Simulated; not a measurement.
# BeS2: the cost of one run

Computed with an electronic-structure code (DFT PBE, scalar-relativistic, plane waves, PAW, unless a step's input says otherwise).

### Step 1. Starting point

It takes space group I4/mcm (No. 140, tetragonal). The conventional cell has a = 6.140 Å, b = 6.140 Å, c = 5.084 Å, α = 90.00°, β = 90.00°, γ = 90.00°. Be (site symmetry 422) is surrounded by 2 Be at 2.54 Å and 8 S at 2.63 Å. S (site symmetry m2m) has 4 Be at 2.63 Å in its first shell of neighbours.

Coordinates:

```xyz
6
Lattice="-3.0699 3.0699 2.5422 3.0699 -3.0699 2.5422 3.0699 3.0699 -2.5422" Properties=species:S:1:pos:R:3 pbc="T T T"
Be    0.0000    0.0000    1.2711
Be    0.0000    0.0000    3.8133
S     0.9854    4.0552    0.0000
S     2.0845    0.9854    0.0000
S     2.0845   -0.9854    2.5422
S     0.9854    2.0845    2.5422
```

A structure generator made this guess: species swapped into a database cell of MnBi2 (I4/mcm, No. 140), with Be on the Mn sites and S on the Bi sites. The dimensions are guesses.

### Step 2. A first look at the guess

input.yaml

```yaml
crystal:
  lattice:
    - [-3.06985114, 3.06985114, 2.54216676]
    - [3.06985114, -3.06985114, 2.54216676]
    - [3.06985114, 3.06985114, -2.54216676]
  atoms:
    - { symbol: Be, position: [0.25, 0.25, 0.0] }
    - { symbol: Be, position: [0.75, 0.75, 0.0] }
    - { symbol: S, position: [0.66049001, 0.16049001, 0.82098001] }
    - { symbol: S, position: [0.16049001, 0.33950999, 0.5] }
    - { symbol: S, position: [0.33950999, 0.83950999, 0.17901999] }
    - { symbol: S, position: [0.83950999, 0.66049001, 0.5] }
basis:
  ecutwfc: 420
kpoints:
  mp_grid: { grid: [4, 4, 4] }
hamiltonian:
  xc: pbe
scf:
  occupations: { method: gaussian, width: 0.1 }
  lower_state_search: "off"
output:
  forces: true
  stress: true
  eigenvalues: true
```

Started as:

```
dft run input.yaml --threads 1 --pin off --max-ram 2560MiB --backend cpu --events-out ev --progress --plain --runs-dir out
```

What time and memory should one allow on 1 thread of Intel Xeon Platinum 8259CL at 2.50GHz (Skylake/Cascade Lake), shared host?

About 2 s, with a peak of 0.38 GiB.
